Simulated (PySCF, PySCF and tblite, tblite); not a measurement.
# C₂H₅F₅OSi₂: conformers and averaged spectra

Which conformers does C₂H₅F₅OSi₂ (`FC(F)[SiH2]O[SiH2]C(F)(F)F`) populate, and what do their averaged NMR parameters look like?

Programs: PySCF 2.14.0 with density-fitted response routines of our own, and tblite 0.8.0. All values are computed, except where a source is named. Atoms count from 0 throughout.

## (1) The starting structure

15 atoms, charge 0, multiplicity 1; geometry from: MMFF94s geometry.

Bonds of the start (Å): C1–F2 1.36, C1–H10 1.10, C1–Si3 1.84, C6–F7 1.35, C6–F8 1.36, C6–F9 1.37, F0–C1 1.37, O4–Si5 1.68, Si3–H11 1.48, Si3–H12 1.50, Si3–O4 1.67, Si5–C6 1.83, Si5–H13 1.49, Si5–H14 1.49.

## (2) GFN2-xTB relaxation, conformer 1

The job: settings as JSON, then the geometry in Å.

```
{"job": {"xc": "GFN2-xTB", "basis": "xTB", "kind": "relax"}, "charge": 0, "multiplicity": 1}
F      3.686300    -1.323600    -0.322700
C      2.957700    -0.349800     0.307100
F      3.465700     0.831700    -0.120700
Si     1.171400    -0.494500    -0.103100
O      0.180500     0.614000     0.656800
Si    -1.407700     1.130000     0.508900
C     -2.662400    -0.176100     0.240000
F     -3.912000     0.334500     0.166500
F     -2.432900    -0.870800    -0.903600
F     -2.671300    -1.088800     1.257300
H      3.163500    -0.433900     1.386100
H      0.922500    -0.394900    -1.555600
H      0.644100    -1.834900     0.311800
H     -1.684800     1.919800     1.740400
H     -1.424900     2.145200    -0.586400
```

Launch:

```
OMP_NUM_THREADS=1 python ens_run.py task.json out
```

This one command runs the whole study; its stages follow in the order run.

Output:

```text
step      E/eV     max force
  0   -1036.93870    4.450
  1   -1037.29985    1.466
  2   -1037.39120    0.577
  3   -1037.43245    0.489
  4   -1037.45882    0.436
  5   -1037.48201    0.309
  6   -1037.49459    0.274
  7   -1037.50459    0.229
  8   -1037.51279    0.271
  9   -1037.52151    0.264
 10   -1037.52899    0.200
 11   -1037.53437    0.179
 12   -1037.53807    0.130
 13   -1037.54121    0.153
 14   -1037.54424    0.141
 15   -1037.54781    0.144
 16   -1037.55225    0.197
 17   -1037.55648    0.189
 18   -1037.55934    0.123
 19   -1037.56148    0.119
 20   -1037.56403    0.127
 21   -1037.56770    0.179
 22   -1037.57248    0.219
 23   -1037.57748    0.186
 24   -1037.58195    0.145
 25   -1037.58585    0.168
 26   -1037.58925    0.146
 27   -1037.59157    0.123
 28   -1037.59285    0.099
 29   -1037.59383    0.073
 30   -1037.59497    0.102
 31   -1037.59633    0.114
 32   -1037.59773    0.090
 33   -1037.59887    0.069
 34   -1037.59967    0.072
 35   -1037.60024    0.068
 36   -1037.60080    0.067
 37   -1037.60147    0.065
 38   -1037.60214    0.074
 39   -1037.60258    0.052
 40   -1037.60278    0.028
 41   -1037.60278    0.028
 42   -1037.60285    0.024
 43   -1037.60318    0.038
 44   -1037.60327    0.040
 45   -1037.60354    0.034
 46   -1037.60370    0.033
 47   -1037.60390    0.036
 48   -1037.60408    0.030
 49   -1037.60426    0.033
 50   -1037.60441    0.033
 51   -1037.60456    0.034
 52   -1037.60475    0.036
 53   -1037.60499    0.038
 54   -1037.60528    0.035
 55   -1037.60554    0.040
 56   -1037.60578    0.051
 57   -1037.60606    0.046
 58   -1037.60645    0.050
 59   -1037.60694    0.055
 60   -1037.60738    0.044
 61   -1037.60762    0.033
 62   -1037.60773    0.021
 63   -1037.60780    0.022
 64   -1037.60789    0.026
 65   -1037.60801    0.033
 66   -1037.60816    0.032
 67   -1037.60833    0.028
 68   -1037.60849    0.028
 69   -1037.60864    0.035
 70   -1037.60877    0.033
 71   -1037.60891    0.027
 72   -1037.60905    0.031
 73   -1037.60921    0.032
 74   -1037.60940    0.043
 75   -1037.60963    0.044
 76   -1037.60984    0.031
 77   -1037.61000    0.028
 78   -1037.61015    0.030
 79   -1037.61034    0.041
 80   -1037.61058    0.052
 81   -1037.61084    0.044
 82   -1037.61105    0.037
 83   -1037.61120    0.025
 84   -1037.61132    0.026
 85   -1037.61142    0.023
 86   -1037.61148    0.023
 87   -1037.61153    0.020
 88   -1037.61161    0.019
 89   -1037.61169    0.023
 90   -1037.61180    0.022
 91   -1037.61187    0.015
 92   -1037.61190    0.015
 93   -1037.61194    0.017
 94   -1037.61197    0.016
 95   -1037.61201    0.015
 96   -1037.61204    0.010
 97   -1037.61205    0.010
 98   -1037.61207    0.011
 99   -1037.61208    0.008
100   -1037.61209    0.005
101   -1037.61210    0.005
102   -1037.61210    0.005
103   -1037.61210    0.005
104   -1037.61211    0.004
105   -1037.61211    0.006
106   -1037.61212    0.006
107   -1037.61212    0.006
108   -1037.61213    0.007
109   -1037.61214    0.009
110   -1037.61216    0.011
111   -1037.61218    0.010
112   -1037.61219    0.009
113   -1037.61221    0.010
114   -1037.61223    0.014
115   -1037.61228    0.018
116   -1037.61233    0.020
117   -1037.61239    0.020
118   -1037.61242    0.014
119   -1037.61245    0.015
120   -1037.61248    0.014
121   -1037.61250    0.019
122   -1037.61252    0.014
123   -1037.61254    0.013
124   -1037.61258    0.017
125   -1037.61261    0.017
126   -1037.61265    0.010
127   -1037.61266    0.009
128   -1037.61267    0.009
129   -1037.61269    0.011
130   -1037.61271    0.010
131   -1037.61272    0.007
132   -1037.61273    0.007
133   -1037.61274    0.008
134   -1037.61275    0.008
135   -1037.61275    0.004
136   -1037.61276    0.004
```

Gain 0.674 eV; displacement 0.36 Å root mean square.

**GFN2-xTB relaxation, conformer 2**

The job: settings as JSON, then the geometry in Å.

```
{"job": {"xc": "GFN2-xTB", "basis": "xTB", "kind": "relax"}, "charge": 0, "multiplicity": 1}
F      2.647500    -0.595300     0.265200
C      2.032400     0.592400     0.569000
F      3.047700     1.463600     0.855300
Si     1.019200     1.191500    -0.851600
O     -0.032300     0.064200    -1.493900
Si    -1.104900    -1.099500    -0.959700
C     -2.020400    -0.671600     0.571800
F     -2.758500    -1.704400     1.042000
F     -1.158600    -0.324700     1.572000
F     -2.863500     0.374700     0.396600
H      1.451700     0.437000     1.489600
H      0.177300     2.331300    -0.412400
H      1.861900     1.688300    -1.947000
H     -2.010000    -1.414800    -2.093300
H     -0.293800    -2.324700    -0.756300
```

Output:

```text
step      E/eV     max force
  0   -1037.05184    4.210
  1   -1037.36865    1.382
  2   -1037.45006    0.518
  3   -1037.49276    0.486
  4   -1037.51912    0.415
  5   -1037.54115    0.348
  6   -1037.55286    0.239
  7   -1037.56203    0.270
  8   -1037.57031    0.302
  9   -1037.58088    0.284
 10   -1037.59106    0.238
 11   -1037.59862    0.209
 12   -1037.60304    0.153
 13   -1037.60584    0.113
 14   -1037.60781    0.103
 15   -1037.60952    0.107
 16   -1037.61125    0.114
 17   -1037.61266    0.114
 18   -1037.61349    0.067
 19   -1037.61397    0.060
 20   -1037.61439    0.052
 21   -1037.61481    0.056
 22   -1037.61517    0.054
 23   -1037.61546    0.050
 24   -1037.61576    0.048
 25   -1037.61607    0.051
 26   -1037.61632    0.031
 27   -1037.61632    0.031
 28   -1037.61640    0.022
 29   -1037.61648    0.015
 30   -1037.61650    0.014
 31   -1037.61658    0.016
 32   -1037.61661    0.015
 33   -1037.61664    0.013
 34   -1037.61667    0.014
 35   -1037.61669    0.015
 36   -1037.61672    0.020
 37   -1037.61677    0.021
 38   -1037.61682    0.024
 39   -1037.61689    0.024
 40   -1037.61697    0.020
 41   -1037.61706    0.024
 42   -1037.61715    0.026
 43   -1037.61724    0.026
 44   -1037.61732    0.028
 45   -1037.61740    0.027
 46   -1037.61752    0.045
 47   -1037.61770    0.056
 48   -1037.61791    0.048
 49   -1037.61806    0.031
 50   -1037.61816    0.024
 51   -1037.61824    0.026
 52   -1037.61833    0.033
 53   -1037.61844    0.028
 54   -1037.61856    0.023
 55   -1037.61865    0.022
 56   -1037.61871    0.015
 57   -1037.61874    0.012
 58   -1037.61876    0.013
 59   -1037.61879    0.015
 60   -1037.61882    0.015
 61   -1037.61885    0.015
 62   -1037.61887    0.010
 63   -1037.61888    0.009
 64   -1037.61890    0.010
 65   -1037.61891    0.010
 66   -1037.61892    0.007
 67   -1037.61893    0.004
 68   -1037.61893    0.006
 69   -1037.61894    0.008
 70   -1037.61895    0.011
 71   -1037.61896    0.009
 72   -1037.61896    0.006
 73   -1037.61897    0.006
 74   -1037.61897    0.005
 75   -1037.61898    0.004
 76   -1037.61898    0.006
 77   -1037.61899    0.006
 78   -1037.61899    0.006
 79   -1037.61900    0.009
 80   -1037.61902    0.014
 81   -1037.61904    0.014
 82   -1037.61907    0.012
 83   -1037.61909    0.013
 84   -1037.61912    0.017
 85   -1037.61917    0.025
 86   -1037.61925    0.030
 87   -1037.61935    0.026
 88   -1037.61942    0.016
 89   -1037.61946    0.014
 90   -1037.61950    0.019
 91   -1037.61956    0.022
 92   -1037.61961    0.015
 93   -1037.61965    0.017
 94   -1037.61968    0.015
 95   -1037.61971    0.014
 96   -1037.61973    0.012
 97   -1037.61973    0.004
```

The energy fell by 0.568 eV, and the atoms moved 0.19 Å (root mean square).

GFN2-xTB relaxation, conformer 3:

The job: settings as JSON, then the geometry in Å.

```
{"job": {"xc": "GFN2-xTB", "basis": "xTB", "kind": "relax"}, "charge": 0, "multiplicity": 1}
F     -2.626500     1.385900     0.342400
C     -2.681300     0.107200    -0.110400
F     -2.361600     0.147900    -1.423500
Si    -1.440700    -0.921200     0.792500
O      0.136100    -0.403900     0.739000
Si     1.172800     0.245200    -0.405100
C      2.914600     0.500100     0.130500
F      3.684300     1.029400    -0.852500
F      3.008600     1.339100     1.194400
F      3.499800    -0.669100     0.512000
H     -3.704300    -0.264500    -0.000900
H     -1.807800    -1.046500     2.240600
H     -1.465200    -2.324200     0.299100
H      1.109500    -0.649800    -1.595900
H      0.557200     1.532200    -0.854300
```

Output:

```text
step      E/eV     max force
  0   -1036.95179    4.004
  1   -1037.28120    1.475
  2   -1037.38237    0.598
  3   -1037.41900    0.505
  4   -1037.44664    0.444
  5   -1037.46942    0.298
  6   -1037.48296    0.254
  7   -1037.49433    0.251
  8   -1037.50473    0.285
  9   -1037.51565    0.278
 10   -1037.52511    0.263
 11   -1037.53171    0.193
 12   -1037.53580    0.134
 13   -1037.53871    0.138
 14   -1037.54113    0.129
 15   -1037.54399    0.128
 16   -1037.54788    0.200
 17   -1037.55206    0.198
 18   -1037.55519    0.143
 19   -1037.55761    0.153
 20   -1037.56042    0.146
 21   -1037.56456    0.217
 22   -1037.57029    0.255
 23   -1037.57681    0.193
 24   -1037.58294    0.199
 25   -1037.58778    0.162
 26   -1037.59165    0.153
 27   -1037.59443    0.123
 28   -1037.59598    0.084
 29   -1037.59724    0.089
 30   -1037.59871    0.087
 31   -1037.60037    0.103
 32   -1037.60192    0.087
 33   -1037.60307    0.067
 34   -1037.60386    0.067
 35   -1037.60450    0.070
 36   -1037.60518    0.066
 37   -1037.60600    0.071
 38   -1037.60688    0.075
 39   -1037.60753    0.060
 40   -1037.60789    0.041
 41   -1037.60813    0.042
 42   -1037.60844    0.051
 43   -1037.60895    0.067
 44   -1037.60964    0.072
 45   -1037.61029    0.074
 46   -1037.61070    0.055
 47   -1037.61098    0.043
 48   -1037.61126    0.054
 49   -1037.61165    0.044
 50   -1037.61194    0.051
 51   -1037.61223    0.056
 52   -1037.61256    0.054
 53   -1037.61304    0.080
 54   -1037.61364    0.097
 55   -1037.61420    0.086
 56   -1037.61460    0.053
 57   -1037.61489    0.051
 58   -1037.61518    0.053
 59   -1037.61550    0.043
 60   -1037.61578    0.034
 61   -1037.61578    0.034
 62   -1037.61585    0.029
 63   -1037.61594    0.029
 64   -1037.61602    0.046
 65   -1037.61622    0.059
 66   -1037.61643    0.050
 67   -1037.61664    0.037
 68   -1037.61678    0.035
 69   -1037.61688    0.032
 70   -1037.61697    0.024
 71   -1037.61708    0.029
 72   -1037.61722    0.030
 73   -1037.61739    0.042
 74   -1037.61756    0.044
 75   -1037.61773    0.033
 76   -1037.61792    0.034
 77   -1037.61812    0.046
 78   -1037.61833    0.045
 79   -1037.61853    0.033
 80   -1037.61872    0.033
 81   -1037.61893    0.037
 82   -1037.61919    0.055
 83   -1037.61946    0.051
 84   -1037.61966    0.034
 85   -1037.61983    0.032
 86   -1037.61999    0.036
 87   -1037.62021    0.052
 88   -1037.62046    0.050
 89   -1037.62068    0.033
 90   -1037.62085    0.029
 91   -1037.62097    0.029
 92   -1037.62106    0.026
 93   -1037.62113    0.018
 94   -1037.62120    0.021
 95   -1037.62128    0.027
 96   -1037.62139    0.030
 97   -1037.62151    0.031
 98   -1037.62165    0.036
 99   -1037.62178    0.031
100   -1037.62189    0.026
101   -1037.62197    0.025
102   -1037.62205    0.021
103   -1037.62211    0.025
104   -1037.62219    0.024
105   -1037.62228    0.028
106   -1037.62241    0.029
107   -1037.62256    0.032
108   -1037.62276    0.038
109   -1037.62300    0.040
110   -1037.62324    0.040
111   -1037.62347    0.039
112   -1037.62376    0.035
113   -1037.62406    0.041
114   -1037.62432    0.033
115   -1037.62448    0.039
116   -1037.62461    0.038
117   -1037.62470    0.033
118   -1037.62489    0.025
119   -1037.62500    0.025
120   -1037.62517    0.033
121   -1037.62528    0.039
122   -1037.62543    0.039
123   -1037.62557    0.028
124   -1037.62566    0.019
125   -1037.62572    0.017
126   -1037.62577    0.016
127   -1037.62585    0.022
128   -1037.62597    0.025
129   -1037.62610    0.025
130   -1037.62617    0.021
131   -1037.62620    0.019
132   -1037.62624    0.017
133   -1037.62631    0.019
134   -1037.62639    0.022
135   -1037.62646    0.020
136   -1037.62652    0.018
137   -1037.62657    0.022
138   -1037.62663    0.022
139   -1037.62669    0.020
140   -1037.62673    0.016
141   -1037.62678    0.018
142   -1037.62685    0.020
143   -1037.62693    0.022
144   -1037.62699    0.017
145   -1037.62702    0.011
146   -1037.62703    0.010
147   -1037.62705    0.009
148   -1037.62706    0.009
149   -1037.62707    0.010
150   -1037.62708    0.010
151   -1037.62710    0.009
152   -1037.62711    0.009
153   -1037.62712    0.011
154   -1037.62713    0.011
155   -1037.62715    0.011
156   -1037.62718    0.017
157   -1037.62723    0.020
158   -1037.62730    0.022
159   -1037.62735    0.021
160   -1037.62740    0.020
161   -1037.62747    0.023
162   -1037.62757    0.026
163   -1037.62770    0.030
164   -1037.62785    0.037
165   -1037.62799    0.035
166   -1037.62814    0.032
167   -1037.62828    0.036
168   -1037.62839    0.024
169   -1037.62844    0.040
170   -1037.62852    0.022
171   -1037.62859    0.023
172   -1037.62869    0.026
173   -1037.62880    0.022
174   -1037.62890    0.016
175   -1037.62893    0.013
176   -1037.62899    0.012
177   -1037.62902    0.012
178   -1037.62907    0.013
179   -1037.62910    0.012
180   -1037.62912    0.010
181   -1037.62914    0.010
182   -1037.62915    0.012
183   -1037.62917    0.015
184   -1037.62919    0.013
185   -1037.62920    0.009
186   -1037.62921    0.005
187   -1037.62921    0.004
188   -1037.62921    0.004
```

Relaxing gained 0.677 eV and moved the atoms by 0.51 Å on average (rms).

## (3) Shieldings, conformer 1: KT3/pcSseg-1 in methanol

The job: settings as JSON, then the geometry in Å.

```
{"job": {"xc": "KT3", "basis": "pcSseg-1", "solvent": "methanol", "kind": "nmr", "pop": true}, "charge": 0, "multiplicity": 1}
F      3.780859    -1.146766     0.091313
C      2.823496    -0.219222     0.373635
F      3.211718     0.921712    -0.264539
Si     1.093775    -0.805025    -0.275080
O      0.090080     0.358690     0.275309
Si    -1.244201     1.222870     0.535108
C     -2.680724    -0.061309     0.237864
F     -3.919428     0.431355     0.426255
F     -2.662593    -0.553815    -1.020235
F     -2.579141    -1.134175     1.051087
H      2.892410    -0.013032     1.452014
H      1.092080    -0.762311    -1.729188
H      0.761861    -2.066653     0.371224
H     -1.278624     1.586359     1.942176
H     -1.385981     2.249313    -0.484084
```

Output:

```text
coarse grid: 15040 points
cycle   1  E = -1244.6528789429  dE =  1.392e+00  |g| = 1.562e+00  |ddm| = 3.521e+00
cycle   2  E = -1243.4141053585  dE =  1.239e+00  |g| = 3.043e+00  |ddm| = 3.111e+00
cycle   3  E = -1245.0144778957  dE = -1.600e+00  |g| = 3.013e-01  |ddm| = 2.587e+00
cycle   4  E = -1245.0275500841  dE = -1.307e-02  |g| = 1.816e-01  |ddm| = 3.819e-01
cycle   5  E = -1245.0327762720  dE = -5.226e-03  |g| = 3.303e-02  |ddm| = 1.306e-01
cycle   6  E = -1245.0329990109  dE = -2.227e-04  |g| = 9.782e-03  |ddm| = 3.195e-02
cycle   7  E = -1245.0330182407  dE = -1.923e-05  |g| = 1.821e-03  |ddm| = 8.704e-03
cycle   8  E = -1245.0330186460  dE = -4.053e-07  |g| = 1.129e-03  |ddm| = 1.874e-03
final grid: 142360 points
cycle   9  E = -1245.3046892420  dE = -2.161e-04  |g| = 5.438e-02  |ddm| = 5.024e-02
cycle  10  E = -1245.3038360788  dE =  8.532e-04  |g| = 9.090e-02  |ddm| = 7.341e-02
cycle  11  E = -1245.3050829222  dE = -1.247e-03  |g| = 7.268e-03  |ddm| = 5.257e-02
cycle  12  E = -1245.3050913075  dE = -8.385e-06  |g| = 2.817e-03  |ddm| = 7.854e-03
cycle  13  E = -1245.3050925906  dE = -1.283e-06  |g| = 3.958e-04  |ddm| = 1.992e-03
cycle  14  E = -1245.3050926232  dE = -3.257e-08  |g| = 8.546e-05  |ddm| = 3.894e-04
cycle  15  E = -1245.3050926246  dE = -1.461e-09  |g| = 1.866e-05  |ddm| = 9.145e-05
cycle  16  E = -1245.3050926247  dE = -8.276e-11  |g| = 7.176e-06  |ddm| = 2.467e-05
converged SCF energy = -1245.3050926247

GIAO shielding tensors (ppm)
atom      isotropic    diamagn.    paramagn.     s11        s22        s33       span
  0 F      320.102     470.824    -150.722    193.017    314.811    452.478    259.461
  1 C       59.407     251.386    -191.979     42.430     63.501     72.290     29.860
  2 F      314.125     474.483    -160.358    190.058    318.433    433.884    243.826
  3 Si     399.594     882.685    -483.092    366.895    395.049    436.837     69.942
  4 O      321.243     400.344     -79.101    268.339    317.794    377.597    109.258
  5 Si     406.258     882.291    -476.033    359.833    414.818    444.122     84.290
  6 C       49.277     253.588    -204.311     45.952     50.121     51.758      5.806
  7 F      246.713     470.807    -224.094    152.093    261.875    326.172    174.079
  8 F      240.306     478.201    -237.895    146.884    244.354    329.679    182.794
  9 F      239.237     477.422    -238.185    145.528    242.477    329.706    184.178
 10 H       24.930      29.073      -4.143     22.939     24.955     26.895      3.956
 11 H       26.779      30.165      -3.385     23.190     25.822     31.327      8.137
 12 H       26.698      30.396      -3.698     22.681     26.466     30.948      8.267
 13 H       26.730      28.915      -2.184     23.254     25.176     31.761      8.507
 14 H       26.697      29.110      -2.413     23.270     25.196     31.625      8.354
```

Run time: 25 s. Hardware: 1 thread of INTEL XEON PLATINUM 8581C at 2.10GHz, shared host; peak memory 0.88 GiB.

Key values: HOMO -6.94 eV, LUMO -1.08 eV; dipole 1.73 D.

## (4) Single-point energy, conformer 1: B3LYP/def2-SVP in methanol

Changed since step 3:

```diff
@@ -1,2 +1,2 @@
-{"job": {"xc": "KT3", "basis": "pcSseg-1", "solvent": "methanol", "kind": "nmr", "pop": true}, "charge": 0, "multiplicity": 1}
+{"job": {"xc": "B3LYP", "basis": "def2-SVP", "solvent": "methanol", "kind": "sp"}, "charge": 0, "multiplicity": 1}
 F      3.780859    -1.146766     0.091313
```

Output:

```text
coarse grid: 15040 points
cycle   1  E = -1231.5993124279  dE =  1.302e+00  |g| = 1.328e+00  |ddm| = 3.953e+00
cycle   2  E = -1231.0545083609  dE =  5.448e-01  |g| = 2.199e+00  |ddm| = 2.452e+00
cycle   3  E = -1231.8968196249  dE = -8.423e-01  |g| = 1.555e-01  |ddm| = 1.697e+00
cycle   4  E = -1231.8998498518  dE = -3.030e-03  |g| = 9.982e-02  |ddm| = 2.093e-01
cycle   5  E = -1231.9015462156  dE = -1.696e-03  |g| = 9.994e-03  |ddm| = 7.209e-02
cycle   6  E = -1231.9015681310  dE = -2.192e-05  |g| = 2.996e-03  |ddm| = 1.321e-02
cycle   7  E = -1231.9015700376  dE = -1.907e-06  |g| = 4.135e-04  |ddm| = 3.034e-03
final grid: 142360 points
cycle   8  E = -1232.0621001141  dE = -2.630e-05  |g| = 7.082e-03  |ddm| = 1.675e-02
cycle   9  E = -1232.0620900356  dE =  1.008e-05  |g| = 1.059e-02  |ddm| = 1.111e-02
cycle  10  E = -1232.0621086097  dE = -1.857e-05  |g| = 4.742e-04  |ddm| = 6.611e-03
cycle  11  E = -1232.0621086464  dE = -3.671e-08  |g| = 2.396e-04  |ddm| = 6.459e-04
cycle  12  E = -1232.0621086561  dE = -9.655e-09  |g| = 6.374e-05  |ddm| = 2.055e-04
cycle  13  E = -1232.0621086568  dE = -7.740e-10  |g| = 9.568e-06  |ddm| = 5.913e-05
converged SCF energy = -1232.0621086568
```

Run time: 9.6 s. Hardware: 1 thread of INTEL XEON PLATINUM 8581C at 2.10GHz, shared host; peak memory 0.81 GiB.

This run: HOMO -7.93 eV, LUMO -0.05 eV; dipole 1.74 D.

(Continued in part 2 of 3.)

Hardware for the timed runs behind this: one thread of Intel Xeon Platinum 8581C. The machines were shared with other jobs.
